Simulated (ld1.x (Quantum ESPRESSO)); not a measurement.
# A PAW potential for actinium, from input to tests

Task: generate the file, and judge it by its errors in other configurations, its logarithmic derivatives, its ghosts and its cutoff.

Method: ld1.x (Quantum ESPRESSO) 7.5, PBE, scalar-relativistic.

## Step 1: Settings

The settings as typed:

```json
{
  "element": "actinium (Ac, Z = 89)",
  "type": "PAW",
  "frozen core": "[Xe] 4f14 5d10",
  "valence charge": "11",
  "reference configuration": "6s2 6p6 6d1 7s2 7p0",
  "partial waves": "6s (bound): rcut 3.05, rcutus 3.30 bohr; 7s (bound): rcut 3.05, rcutus 3.30 bohr; 6p (bound): rcut 3.10, rcutus 3.70 bohr; 7p (bound, empty): rcut 3.10, rcutus 3.70 bohr; 6d (bound): rcut 2.75, rcutus 3.15 bohr; 6d channel at 3.1 Ry: rcut 2.75, rcutus 3.15 bohr; 5f channel at 0.3 Ry: rcut 2.95, rcutus 3.90 bohr; 5f channel at 3.05 Ry: rcut 2.95, rcutus 3.90 bohr",
  "local potential": "all-electron potential smoothed inside 2.80 bohr (lloc = -1)",
  "core correction": "Bessel-smoothed model core inside 2.25 bohr",
  "augmentation charge": "BG, radius 2.05 bohr"
}
```

The nodes and maxima of the atom's own shells, from an earlier all-electron run, set the scale for the radii.

All-electron outer shells of the reference configuration (PBE, scalar-relativistic, ld1.x):

```tsv
shell	level (eV)	outermost node (bohr)	outermost maximum (bohr)
5p	-175.13	0.43	0.75
5d	-80.13	0.45	0.86
6s	-40.59	0.84	1.45
6p	-20.12	0.95	1.75
7s	-3.94	1.90	3.76
6d	-2.25	1.17	2.65
7p	-1.18	2.40	5.20
```

## Step 2: Generation

File Ac.in:

```
 &input
   title='Ac', zed=89., rel=1, dft='PBE', iswitch=3,
   config='[Rn] 5f-2 6d1 7s2 7p0',
   nld=4, rlderiv=4.25, eminld=-5.0, emaxld=5.0, deld=0.02
 /
 &inputp
   pseudotype=3, lpaw=.true., tm=.true., lloc=-1, rcloc=2.80,
   nlcc=.true., new_core_ps=.true., rcore=2.25,
   which_augfun='BG', rmatch_augfun=2.05,
   file_pseudopw='Ac.UPF', file_wfcaegen='ae.wfc', file_wfcncgen='nc.wfc', file_beta='beta', file_chi='chi', file_wfcusgen='us.wfc'
 /
8
6S  1  0   2.00   0.00  3.05  3.30  0.0
7S  2  0   2.00   0.00  3.05  3.30  0.0
6P  2  1   6.00   0.00  3.10  3.70  0.0
7P  3  1   0.00   0.00  3.10  3.70  0.0
6D  3  2   1.00   0.00  2.75  3.15  0.0
6D  3  2   0.00   3.10  2.75  3.15  0.0
5F  4  3  -2.00   0.30  2.95  3.90  0.0
5F  4  3  -2.00   3.05  2.95  3.90  0.0
 &test
   configts(1)='6s2 6p6 6d1 7s2 7p0'
 /
```

Started as:

```bash
$ ld1.x < Ac.in > Ac.out
```

The output, Ac.out (without the banner and most projector matrices):

```text
     Program LD1 v.7.5
     --------------------------- All-electron run ----------------------------

     Ac
     scalar relativistic calculation

     atomic number is 89.00
     dft =PBE   lsd =0 sic =0 latt =0  beta=0.20 tr2=1.0E-14
     Exchange-correlation= PBE
                           (   1   4   3   4   0   0   0)
     mesh =1289 r(mesh) = 100.62127 a.u. xmin = -7.00 dx = 0.01250
     1 Ry =  13.60569312 eV, c = 137.03599908

     n l     nl                  e(Ry)          e(Ha)          e(eV)
     1 0     1S 1( 2.00)     -7873.5173     -3936.7586   -107124.6601
     2 0     2S 1( 2.00)     -1453.4931      -726.7466    -19775.7817
     2 1     2P 1( 6.00)     -1219.9261      -609.9631    -16597.9405
     3 0     3S 1( 2.00)      -362.4540      -181.2270     -4931.4373
     3 1     3P 1( 6.00)      -297.0770      -148.5385     -4041.9378
     4 0     4S 1( 2.00)       -90.0625       -45.0313     -1225.3629
     4 1     4P 1( 6.00)       -68.6904       -34.3452      -934.5801
     3 2     3D 1(10.00)      -237.6221      -118.8111     -3233.0140
     5 0     5S 1( 2.00)       -19.3143        -9.6571      -262.7838
     5 1     5P 1( 6.00)       -12.8720        -6.4360      -175.1327
     4 2     4D 1(10.00)       -46.2487       -23.1244      -629.2460
     6 0     6S 1( 2.00)        -2.9832        -1.4916       -40.5879
     5 2     5D 1(10.00)        -5.8894        -2.9447       -80.1288
     4 3     4F 1(14.00)       -22.1056       -11.0528      -300.7615
     6 1     6P 1( 6.00)        -1.4789        -0.7394       -20.1211
     6 2     6D 1( 1.00)        -0.1655        -0.0828        -2.2521
     7 0     7S 1( 2.00)        -0.2899        -0.1450        -3.9448
     7 1     7P 1( 0.00)        -0.0870        -0.0435        -1.1843

     final scf error:  8.0E-15 reached in  30 iterations

     Etot =  -51407.762214 Ry,  -25703.881107 Ha, -699438.236825 eV

     Ekin =   59735.427838 Ry,   29867.713919 Ha,  812741.899736 eV
     Encl = -129524.662602 Ry,  -64762.331301 Ha,-1762272.811218 eV
     Eh   =   19271.067127 Ry,    9635.533563 Ha,  262196.225477 eV
     Exc  =    -889.594577 Ry,    -444.797289 Ha,  -12103.550820 eV

     normalization and overlap integrals

     s(1S/1S) =  1.000000  <r> =   0.0143  <r2> =    0.0003  r(max) =   0.0086
     s(2S/2S) =  1.000000  <r> =   0.0602  <r2> =    0.0043  r(max) =   0.0510
     s(2P/2P) =  1.000000  <r> =   0.0556  <r2> =    0.0038  r(max) =   0.0428
     s(3S/3S) =  1.000000  <r> =   0.1552  <r2> =    0.0276  r(max) =   0.1439
     s(3P/3P) =  1.000000  <r> =   0.1588  <r2> =    0.0293  r(max) =   0.1457
     s(4S/4S) =  1.000000  <r> =   0.3376  <r2> =    0.1286  r(max) =   0.3203
     s(4P/4P) =  1.000000  <r> =   0.3625  <r2> =    0.1492  r(max) =   0.3409
     s(3D/3D) =  1.000000  <r> =   0.1442  <r2> =    0.0243  r(max) =   0.1193
     s(5S/5S) =  1.000000  <r> =   0.7140  <r2> =    0.5696  r(max) =   0.6780
     s(5P/5P) =  1.000000  <r> =   0.8047  <r2> =    0.7266  r(max) =   0.7493
     s(4D/4D) =  1.000000  <r> =   0.3773  <r2> =    0.1639  r(max) =   0.3452
     s(6S/6S) =  1.000000  <r> =   1.5994  <r2> =    2.8576  r(max) =   1.4533
     s(5D/5D) =  1.000000  <r> =   0.9607  <r2> =    1.0495  r(max) =   0.8597
     s(4F/4F) =  1.000000  <r> =   0.3787  <r2> =    0.1688  r(max) =   0.3009
     s(6P/6P) =  1.000000  <r> =   1.9756  <r2> =    4.3956  r(max) =   1.7531
     s(6D/6D) =  1.000000  <r> =   3.5567  <r2> =   15.1206  r(max) =   2.6482
     s(7S/7S) =  1.000000  <r> =   4.3386  <r2> =   21.2421  r(max) =   3.7579
     s(7P/7P) =  1.000000  <r> =   6.3304  <r2> =   45.8454  r(max) =   5.2011

     ------------------------ End of All-electron run ------------------------

     --------------------- Generating PAW atomic setup --------------------

      Generating local potential from pseudized AE potential:
      Matching radius rcloc =   2.8000

      Local pseudo, rcloc= 2.819 Estimated cut-off energy=     3.16 Ry

      Computing core charge for nlcc:

       r > 2.25 : true rho core
      Core charge pseudized with two Bessel functions
      Integrated core pseudo-charge :   2.30
      Wfc-us  6S rcutus= 3.275  Estimated cut-off energy=     5.53 Ry
      Wfc-us  7S rcutus= 3.275  Estimated cut-off energy=    11.23 Ry
      Wfc-us  6P rcutus= 3.711  Estimated cut-off energy=     6.45 Ry
      Wfc-us  7P rcutus= 3.711  Estimated cut-off energy=    12.06 Ry
      Wfc-us  6D rcutus= 3.115  Estimated cut-off energy=    11.62 Ry
      Wfc-us  6D rcutus= 3.115  Estimated cut-off energy=    10.80 Ry
      Wfc-us  5F rcutus= 3.902  Estimated cut-off energy=    18.06 Ry
      Wfc-us  5F rcutus= 3.902  Estimated cut-off energy=    17.17 Ry

     Required augmentation: BG   radius:    2.050000
     Message from routine us2paw:
     WARNING: using Bloechl style augmentation functions is not a good idea, as analytical overlap are not implemented in pwscf: use BESSEL or GAUSS instead.
     Message from routine us2paw:
     WARNING: using Bloechl style augmentation functions is not a good idea, as analytical overlap are not implemented in pwscf: use BESSEL or GAUSS instead.
     Message from routine us2paw:
     WARNING: using Bloechl style augmentation functions is not a good idea, as analytical overlap are not implemented in pwscf: use BESSEL or GAUSS instead.
     Message from routine us2paw:
     WARNING: using Bloechl style augmentation functions is not a good idea, as analytical overlap are not implemented in pwscf: use BESSEL or GAUSS instead.
     [... 1 repeated line left out ...]
     WARNING: using Bloechl style augmentation functions is not a good idea, as analytical overlap are not implemented in pwscf: use BESSEL or GAUSS instead.
     [... 1 repeated line left out ...]
     WARNING: using Bloechl style augmentation functions is not a good idea, as analytical overlap are not implemented in pwscf: use BESSEL or GAUSS instead.
     [... 1 repeated line left out ...]
     WARNING: using Bloechl style augmentation functions is not a good idea, as analytical overlap are not implemented in pwscf: use BESSEL or GAUSS instead.
     [... 1 repeated line left out ...]
     WARNING: using Bloechl style augmentation functions is not a good idea, as analytical overlap are not implemented in pwscf: use BESSEL or GAUSS instead.
     [... 1 repeated line left out ...]
     WARNING: using Bloechl style augmentation functions is not a good idea, as analytical overlap are not implemented in pwscf: use BESSEL or GAUSS instead.
     [... 1 repeated line left out ...]
     WARNING: using Bloechl style augmentation functions is not a good idea, as analytical overlap are not implemented in pwscf: use BESSEL or GAUSS instead.
     [... 1 repeated line left out ...]
     WARNING: using Bloechl style augmentation functions is not a good idea, as analytical overlap are not implemented in pwscf: use BESSEL or GAUSS instead.
     [... 1 repeated line left out ...]
     WARNING: using Bloechl style augmentation functions is not a good idea, as analytical overlap are not implemented in pwscf: use BESSEL or GAUSS instead.
     [... 1 repeated line left out ...]
     WARNING: using Bloechl style augmentation functions is not a good idea, as analytical overlap are not implemented in pwscf: use BESSEL or GAUSS instead.
     [... 1 repeated line left out ...]
     WARNING: using Bloechl style augmentation functions is not a good idea, as analytical overlap are not implemented in pwscf: use BESSEL or GAUSS instead.
     [... 1 repeated line left out ...]
     WARNING: using Bloechl style augmentation functions is not a good idea, as analytical overlap are not implemented in pwscf: use BESSEL or GAUSS instead.
     [... 1 repeated line left out ...]
     WARNING: using Bloechl style augmentation functions is not a good idea, as analytical overlap are not implemented in pwscf: use BESSEL or GAUSS instead.
     [... 1 repeated line left out ...]
     WARNING: using Bloechl style augmentation functions is not a good idea, as analytical overlap are not implemented in pwscf: use BESSEL or GAUSS instead.
     [... 1 repeated line left out ...]
     WARNING: using Bloechl style augmentation functions is not a good idea, as analytical overlap are not implemented in pwscf: use BESSEL or GAUSS instead.
     [... 1 repeated line left out ...]
     WARNING: using Bloechl style augmentation functions is not a good idea, as analytical overlap are not implemented in pwscf: use BESSEL or GAUSS instead.
     [... 1 repeated line left out ...]
     WARNING: using Bloechl style augmentation functions is not a good idea, as analytical overlap are not implemented in pwscf: use BESSEL or GAUSS instead.
     [... 1 repeated line left out ...]
     WARNING: using Bloechl style augmentation functions is not a good idea, as analytical overlap are not implemented in pwscf: use BESSEL or GAUSS instead.
     [... 1 repeated line left out ...]
     WARNING: using Bloechl style augmentation functions is not a good idea, as analytical overlap are not implemented in pwscf: use BESSEL or GAUSS instead.
     [... 1 repeated line left out ...]
     WARNING: using Bloechl style augmentation functions is not a good idea, as analytical overlap are not implemented in pwscf: use BESSEL or GAUSS instead.
     [... 1 repeated line left out ...]
     WARNING: using Bloechl style augmentation functions is not a good idea, as analytical overlap are not implemented in pwscf: use BESSEL or GAUSS instead.
     [... 1 repeated line left out ...]
     WARNING: using Bloechl style augmentation functions is not a good idea, as analytical overlap are not implemented in pwscf: use BESSEL or GAUSS instead.
     [... 1 repeated line left out ...]
     WARNING: using Bloechl style augmentation functions is not a good idea, as analytical overlap are not implemented in pwscf: use BESSEL or GAUSS instead.
     [... 1 repeated line left out ...]
     WARNING: using Bloechl style augmentation functions is not a good idea, as analytical overlap are not implemented in pwscf: use BESSEL or GAUSS instead.
     [... 1 repeated line left out ...]
     WARNING: using Bloechl style augmentation functions is not a good idea, as analytical overlap are not implemented in pwscf: use BESSEL or GAUSS instead.
     [... 1 repeated line left out ...]
     WARNING: using Bloechl style augmentation functions is not a good idea, as analytical overlap are not implemented in pwscf: use BESSEL or GAUSS instead.
     [... 1 repeated line left out ...]
     WARNING: using Bloechl style augmentation functions is not a good idea, as analytical overlap are not implemented in pwscf: use BESSEL or GAUSS instead.
     Gaussians generated with zeta:     8.039300

     Estimated PAW energy = -937.452346 Ryd

     The PAW screened D coefficients
     0.12377     2.52046     0.00000     0.00000     0.00000     0.00000
     0.00000     0.00000
     2.52046     2.66249     0.00000     0.00000     0.00000     0.00000
     0.00000     0.00000
     0.00000     0.00000    -0.57415     0.74823     0.00000     0.00000
     0.00000     0.00000
     0.00000     0.00000     0.74823     0.72380     0.00000     0.00000
     0.00000     0.00000
     0.00000     0.00000     0.00000     0.00000     0.14105     0.09230
     0.00000     0.00000
     0.00000     0.00000     0.00000     0.00000     0.09230     0.37940
     0.00000     0.00000
     0.00000     0.00000     0.00000     0.00000     0.00000     0.00000
    -1.39337     0.69446
     0.00000     0.00000     0.00000     0.00000     0.00000     0.00000
     0.69446     0.23296

     The PAW descreened D coefficients (US)
     3.93593    -2.63514     0.00000     0.00000     0.00000     0.00000
     0.00000     0.00000
    -2.63514    -4.42090     0.00000     0.00000     0.00000     0.00000
     0.00000     0.00000
     0.00000     0.00000     5.96900    -2.66825     0.00000     0.00000
     0.00000     0.00000
     0.00000     0.00000    -2.66825    -4.81065     0.00000     0.00000
     0.00000     0.00000
     0.00000     0.00000     0.00000     0.00000    -0.10536     0.78961
     0.00000     0.00000
     0.00000     0.00000     0.00000     0.00000     0.78961     1.52918
     0.00000     0.00000
     0.00000     0.00000     0.00000     0.00000     0.00000     0.00000
    -7.15405     6.64325
     0.00000     0.00000     0.00000     0.00000     0.00000     0.00000
     6.64325    -0.09739

     ------------------- End of pseudopotential generation -------------------

     [... the all-electron block is printed once more ...]


     Computing logarithmic derivative in   4.23182
     Computing logarithmic derivative in   4.23182
     Computing the partial wave expansion
     R is outside the sphere for l=    0 j= 0.00
     R is outside the sphere for l=    0 j= 0.00
     R is outside the sphere for l=    1 j= 0.00
     R is outside the sphere for l=    1 j= 0.00
     R is outside the sphere for l=    2 j= 0.00
     R is outside the sphere for l=    2 j= 0.00
     R is outside the sphere for l=    3 j= 0.00
     R is outside the sphere for l=    3 j= 0.00

     ---------------------- Testing the pseudopotential ----------------------

     Ac
     scalar relativistic calculation

     atomic number is 89.00   valence charge is 11.00
     dft = SLA  PW   PBX  PBC   lsd =0 sic =0 latt =0  beta=0.20 tr2=1.0E-14
     mesh =1289 r(mesh) = 100.62127 xmin = -7.00 dx = 0.01250

     n l     nl             e AE (Ry)        e PS (Ry)    De AE-PS (Ry)
     1 0     6S   1( 2.00)       -2.98315       -2.98315       -0.00001
     2 1     6P   1( 6.00)       -1.47887       -1.47887       -0.00000
     3 2     6D   1( 1.00)       -0.16552       -0.16552       -0.00000
     2 0     7S   1( 2.00)       -0.28994       -0.28993       -0.00001
     3 1     7P   1( 0.00)       -0.08705       -0.08704       -0.00000

     eps = 1.9E-15  iter = 14

     Etot =  -51407.762214 Ry,  -25703.881107 Ha, -699438.236825 eV
     Etotps =  -937.452346 Ry,    -468.726173 Ha,  -12754.688942 eV

     Ekin =     122.062905 Ry,      61.031453 Ha,    1660.750430 eV
     Encl =    -215.852169 Ry,    -107.926085 Ha,   -2936.818373 eV
     Ehrt =      45.931504 Ry,      22.965752 Ha,     624.929947 eV
     Ecxc =    -889.594586 Ry,    -444.797293 Ha,  -12103.550946 eV
     (Ecc =      -1.933327 Ry,      -0.966664 Ha,     -26.304259 eV)

     ---------------------- End of pseudopotential test ----------------------
```

It took 4 s on 1 thread of Intel Xeon Platinum 8488C, shared host. This counts the later configuration tests of the new file too.

All-electron and pseudo partial waves u(r) = r·R(r), from the program's wave files:

```csv
r (bohr),7p AE,7p PS,6s AE,6s PS
0.195,0.0230,0.0295,0.1504,0.1717
0.390,0.0174,0.1124,-0.0507,0.3334
0.585,-0.1113,0.2339,-0.5286,0.4758
0.780,-0.0814,0.3720,-0.1628,0.5914
0.975,0.0255,0.5022,0.3957,0.6749
1.170,0.1236,0.6020,0.7787,0.7235
1.365,0.1810,0.6546,0.9407,0.7373
1.560,0.1960,0.6519,0.9433,0.7189
1.755,0.1774,0.5953,0.8564,0.6732
1.950,0.1358,0.4943,0.7309,0.6068
2.145,0.0808,0.3646,0.5987,0.5272
2.340,0.0195,0.2236,0.4764,0.4420
2.535,-0.0431,0.0877,0.3713,0.3583
2.730,-0.1037,-0.0315,0.2850,0.2816
2.925,-0.1606,-0.1280,0.2161,0.2158
3.120,-0.2125,-0.2017,0.1626,0.1626
3.315,-0.2589,-0.2570,0.1214,0.1214
3.510,-0.2998,-0.2997,0.0903,0.0903
3.705,-0.3351,-0.3351,0.0668,0.0668
3.900,-0.3650,-0.3650,0.0492,0.0492
4.095,-0.3897,-0.3897,0.0362,0.0362
4.290,-0.4095,-0.4095,0.0265,0.0265
4.485,-0.4247,-0.4247,0.0194,0.0194
4.680,-0.4357,-0.4357,0.0142,0.0142
4.875,-0.4430,-0.4430,0.0103,0.0103
5.070,-0.4469,-0.4469,0.0075,0.0075
```

## Step 3: Configuration tests

File Ac.test.in:

```
 &input
   title='Ac', zed=89., rel=1, dft='PBE', iswitch=2,
   config='[Rn] 5f-2 6d1 7s2 7p0'
 /
 &test
   file_pseudo='Ac.UPF', nconf=8,
   configts(1)='6s2 6p6 6d1 7s2 7p0',
   configts(2)='6s2 6p6 6d1 7s1 7p0',
   configts(3)='6s2 6p6 6d1 7s0 7p0',
   configts(4)='6s2 6p6 6d0 7s0 7p0',
   configts(5)='6s2 6p6 6d1 7s1.5 7p0',
   configts(6)='6s2 6p5 6d1 7s2 7p0',
   configts(7)='6s2 6p6 6d2 7s1 7p0',
   configts(8)='6s2 6p6 6d0 7s2 7p1'
 /
```

Started as:

```bash
$ ld1.x < Ac.test.in > Ac.test.out
```

Ac.test.out, the pseudopotential blocks:

```text
     ---------------------- Testing the pseudopotential ----------------------

     Ac
     scalar relativistic calculation

     atomic number is 89.00   valence charge is 11.00
     dft =SLA  PW   PBX  PBC   lsd =0 sic =0 latt =0  beta=0.20 tr2=1.0E-14
     mesh =1289 r(mesh) = 100.62127 xmin = -7.00 dx = 0.01250

     n l     nl             e AE (Ry)        e PS (Ry)    De AE-PS (Ry)
     1 0     6S   1( 2.00)       -2.98315       -2.98315       -0.00001
     2 1     6P   1( 6.00)       -1.47887       -1.47887       -0.00000
     3 2     6D   1( 1.00)       -0.16552       -0.16552       -0.00000
     2 0     7S   1( 2.00)       -0.28994       -0.28993       -0.00001
     3 1     7P   1( 0.00)       -0.08705       -0.08704       -0.00000

     eps = 2.0E-15  iter = 14

     Etot =  -51407.762214 Ry,  -25703.881107 Ha, -699438.236826 eV
     Etotps =  -937.452346 Ry,    -468.726173 Ha,  -12754.688942 eV

     Ekin =     122.062905 Ry,      61.031453 Ha,    1660.750430 eV
     Encl =    -215.852169 Ry,    -107.926085 Ha,   -2936.818373 eV
     Ehrt =      45.931504 Ry,      22.965752 Ha,     624.929947 eV
     Ecxc =    -889.594586 Ry,    -444.797293 Ha,  -12103.550946 eV
     (Ecc =      -1.933327 Ry,      -0.966664 Ha,     -26.304259 eV)

     ---------------------- End of pseudopotential test ----------------------
```

7 tests gave no usable energy difference (6s2 6p6 6d1 7s1 7p0; 6s2 6p6 6d1 7s0 7p0; 6s2 6p6 6d0 7s0 7p0; 6s2 6p6 6d1 7s1.5 7p0; others); the test run stopped with "negative rho".

## Step 4: Logarithmic derivatives

Taken from the files of the generation run. The phase is arctan(r·u′/u) with u = r·R, unwrapped, with energies in Ry. A pole is an energy at which the radial function vanishes at the test radius. The pseudo phase is shifted by a multiple of π to meet the all-electron one at the reference energy. Levels narrower than the energy grid can be missing from the poles. Left out: p, where the overlap operator is not positive , so their phases aren't trusted. The last column is the largest difference on the grid between −1 and +1 Ry.

```tsv
channel	radius (bohr)	reference (Ry)	poles AE	poles PS	window around the reference with phases within 0.05 rad (Ry)	largest difference near zero (rad)
s	4.23	-0.29	-2.99, 0.51, 4.17	-2.99, 0.52, 4.58	below 1.7	0.005
d	4.23	-0.17	0.15, 2.87	0.14, 2.87	below 1.2	0.012
f	4.23	0.30	0.07, 1.96	0.48, 2.64	0.2 to 0.4	3.090
```

Phases (rad) along the scan:

```csv
E (Ry),f AE,f PS,s AE,s PS
-5.00,1.467,-1.671,1.459,1.459
-4.48,1.462,-1.676,1.452,1.452
-3.96,1.455,-1.682,1.442,1.442
-3.44,1.447,-1.688,1.430,1.430
-2.92,1.438,-1.695,-1.711,-1.711
-2.40,1.425,-1.704,-1.743,-1.743
-1.88,1.408,-1.715,-1.775,-1.775
-1.36,1.384,-1.729,-1.835,-1.834
-0.84,1.342,-1.748,-1.997,-1.997
-0.32,1.235,-1.776,-3.457,-3.456
0.20,-1.807,-1.842,-4.598,-4.597
0.72,-2.503,-4.936,-4.763,-4.761
1.24,-4.387,-5.050,-4.882,-4.872
1.76,-4.663,-5.301,-5.148,-5.086
2.28,-4.778,-7.097,-7.016,-6.544
2.80,-4.922,-8.002,-7.646,-7.574
3.32,-5.828,-8.643,-7.769,-7.734
3.84,-7.591,-10.134,-7.827,-7.799
4.36,-7.761,-10.615,-7.868,-7.840
4.88,-7.827,-10.765,-7.907,-7.872
```

## Step 5: Plane-wave convergence, by spherical Bessel functions

This step uses the generator's waves and projectors in a separate script. Basis: spherical Bessel functions vanishing at 20 bohr, q² up to the cutoff; potential fixed at the reference.

No cutoffs are read. The overlap operator is not positive in p (lowest eigenvalue -0.301), so the test is not defined there. The ghost test is not conclusive.

[end of part 1 of 2]
